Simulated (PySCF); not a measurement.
**PdOH₂: structure of the quintet**

The task is one start of a wider search on PdOH₂: the quintet, built as trigonal planar. It is relaxed, tested by its Hessian and followed downhill if it is a saddle.

Computed with PySCF 2.14.0. Level: PBE0, basis Pd def2-TZVP with ECP28, O def2-TZVP, H def2-TZVP, scalar-relativistic core potentials, no spin–orbit coupling, density fitting.

## 1. The starting structure

4 atoms, charge 0, spin multiplicity 5.

Bond lengths: Pd1–O2 1.740 Å, Pd1–H3 1.520 Å, Pd1–H4 1.520 Å. Angles: O2–Pd1–H3 120.0°, O2–Pd1–H4 120.0°, H3–Pd1–H4 120.0°.

Coordinates in bohr (charge 0 multiplicity 5):
```
Pd    0.2006    0.3473    0.0000
O    -1.4437   -2.5002    0.0000
H     3.0730    0.3472    0.0000
H    -1.2355    2.8350    0.0000
```

## 2. Relaxation: trigonal planar start, quintet

The steps below are one call of a driver around PySCF. For each, scf.py gives the equivalent set-up of the SCF; relaxations use the driver's own optimiser. Before each start the driver seeks the lowest SCF state from one or more starting densities and follows internal instabilities, so scf.py alone need not reach the same state.

The program finds C2v symmetry in the start, which this walk keeps. Threshold on the gradient: 0.0003 Eh/bohr, with a further test on the energy change.

File scf.py:

```python
from pyscf import gto, scf, dft
mol = gto.M(atom='''
Pd     0.106129     0.183799     0.000000
O     -0.763954    -1.323053    -0.000000
H      1.626147     0.183733     0.000000
H     -0.653805     1.500217     0.000000''',
    basis={'Pd': 'def2-TZVP', 'O': 'def2-TZVP', 'H': 'def2-TZVP'},
    ecp={'Pd': 'def2-TZVP'},
    charge=0, spin=4)
mf = dft.UKS(mol, xc='PBE0')
mf.grids.atom_grid = (50, 194)
aux = {'Pd': 'def2-universal-JKFIT', 'O': 'def2-universal-JKFIT', 'H': 'def2-universal-JKFIT'}
mf = mf.density_fit(auxbasis=aux)
mf.kernel()
```

Energy and gradient, step by step:

```csv
step,energy (Eh),change (kJ/mol),largest symmetric gradient (Eh/bohr)
0,-204.027794,0.00,0.07343
1,-204.047397,-51.47,0.01937
2,-204.050599,-59.87,0.00701
3,-204.051262,-61.61,0.00166
4,-204.051335,-61.80,0.00168
5,-204.051381,-61.93,0.00119
6,-204.051400,-61.98,0.00103
7,-204.051406,-61.99,0.00084
8,-204.051408,-62.00,0.00044
9,-204.051409,-62.00,0.00012
```

The walk took 15 s on 4 threads, shared host.

End point (C2v, 9 steps, 62.0 kJ/mol gained): Pd–H 1.655 Å (×2), Pd–O 1.913 Å; H–Pd–H 131.6°, H–Pd–O 114.2° (×2).

## 3. Frequencies

The point is checked on the finer grid, and tightened if its gradient asks for it. The Hessian and the dipole derivatives come from central differences of analytic gradients, with steps of 0.01 bohr.

Changes to scf.py since step 2:

```diff
@@ -3,4 +3,4 @@
-Pd     0.106129     0.183799     0.000000
-O     -0.763954    -1.323053    -0.000000
-H      1.626147     0.183733     0.000000
-H     -0.653805     1.500217     0.000000''',
+Pd     0.118028     0.204406    -0.000000
+O     -0.838593    -1.452318     0.000000
+H      1.764163     0.036700    -0.000000
+H     -0.850143     1.546246    -0.000000''',
@@ -11 +11 @@
-mf.grids.atom_grid = (50, 194)
+mf.grids.atom_grid = (75, 302)
```

The driver hands on the density of the step before, so the log starts near convergence.

Log of the central SCF (cycles and frontier levels):

```text
init E= -204.051446049435
[... the frontier-level lines of each cycle are left out ...]
cycle= 1 E= -204.051446046641  delta_E= 2.79e-09  |g|= 9.02e-05  |ddm|= 7.8e-05
cycle= 2 E= -204.051446025178  delta_E= 2.15e-08  |g|= 0.000245  |ddm|= 0.000185
cycle= 3 E= -204.051446049664  delta_E= -2.45e-08  |g|= 4.07e-05  |ddm|= 0.000136
cycle= 4 E= -204.051446050217  delta_E= -5.53e-10  |g|= 1.12e-06  |ddm|= 2.28e-05
cycle= 5 E= -204.051446050221  delta_E= -4.26e-12  |g|= 3.79e-07  |ddm|= 4.94e-06
Extra cycle  E= -204.051446050221  delta_E= 5.12e-13  |g|= 7.33e-07  |ddm|= 7.44e-07
converged SCF energy = -204.051446050221  <S^2> = 6.0136138  2S+1 = 5.0054426
```

The whole step took 32 s.

Geometry: C2v; Pd–H 1.655 Å (×2), Pd–O 1.913 Å; H–Pd–H 131.6°, H–Pd–O 114.2° (×2).

Harmonic modes (main isotopes):

```
symmetry  ω (cm⁻¹)  IR (km/mol)
      b2       300          2.8
      a1       511          4.8
      b1       554         37.4
      a1       627          2.4
      b2      1581         10.0
      a1      1716          8.6
```

No imaginary mode, so this is a minimum.

Properties at this point:

| Quantity | Value |
| --- | --- |
| Dipole moment | 1.20 D |
| Highest occupied level | -7.09 eV |
| Lowest empty level | -5.49 eV |
| Rotational constants | 3.671, 0.3207, 0.2949 cm⁻¹ |
| Zero-point energy | 31.6 kJ/mol |
| Principal polarisabilities | 23.5, 53.6, 55.5 bohr³ |
| Atomisation energy without zero-point energy | 455 kJ/mol |
| Principal traceless quadrupole moments about the centre of mass | -4.11, -1.73, 5.85 D Å |
| Entropy at 298.15 K and 1 bar (electronic part: spin only) | 277.3 J/(mol K) |
| Heat capacity Cp at 298.15 K | 54.6 J/(mol K) |
| Enthalpy at 298.15 K above 0 K | 12.47 kJ/mol |
| Rotational symmetry number | 2 |
| Spin squared ⟨S²⟩ | 6.014 |

Charges (e) and bond orders:

```
atom  Mulliken  Löwdin  polar tensor  spin (Mulliken)  Mayer order to Pd1
 Pd1      0.39    0.14          0.28             1.64                   –
  O2     -0.32   -0.15         -0.23             1.49                0.99
H3,4     -0.03    0.00         -0.03             0.44                0.80
```

Mulliken populations on Pd1 (outside its core potential): s 2.56, p 6.46, d 8.59, f 0.00.

## 4. Results

| quantity | value |
| --- | --- |
| minimum | quintet, C2v |
| geometry | Pd–H 1.655 Å (×2), Pd–O 1.913 Å; H–Pd–H 131.6°, H–Pd–O 114.2° (×2) |
| wavenumbers (cm⁻¹) | 300 (b2), 511 (a1), 554 (b1), 627 (a1), 1581 (b2), 1716 (a1) |
| dipole moment | 1.20 D |
| highest occupied, lowest empty level (either spin) | -7.09, -5.49 eV |
| polar-tensor charge of Pd1 | +0.28 e |
| zero-point energy | 31.6 kJ/mol |
| entropy at 298.15 K | 277.3 J/(mol K) |
| atomisation energy (no zero-point energy) | 455 kJ/mol |
| ⟨S²⟩ | 6.014 |

**Reading.** The trigonal planar start keeps its C2v symmetry and ends in a minimum. In the infrared the band at 554 cm⁻¹ (b1, bend) leads. Other starts or spin states, not run here, may lie lower. One determinant may miss the lowest occupation of an open d or f shell.

The search up to here took 58 s.
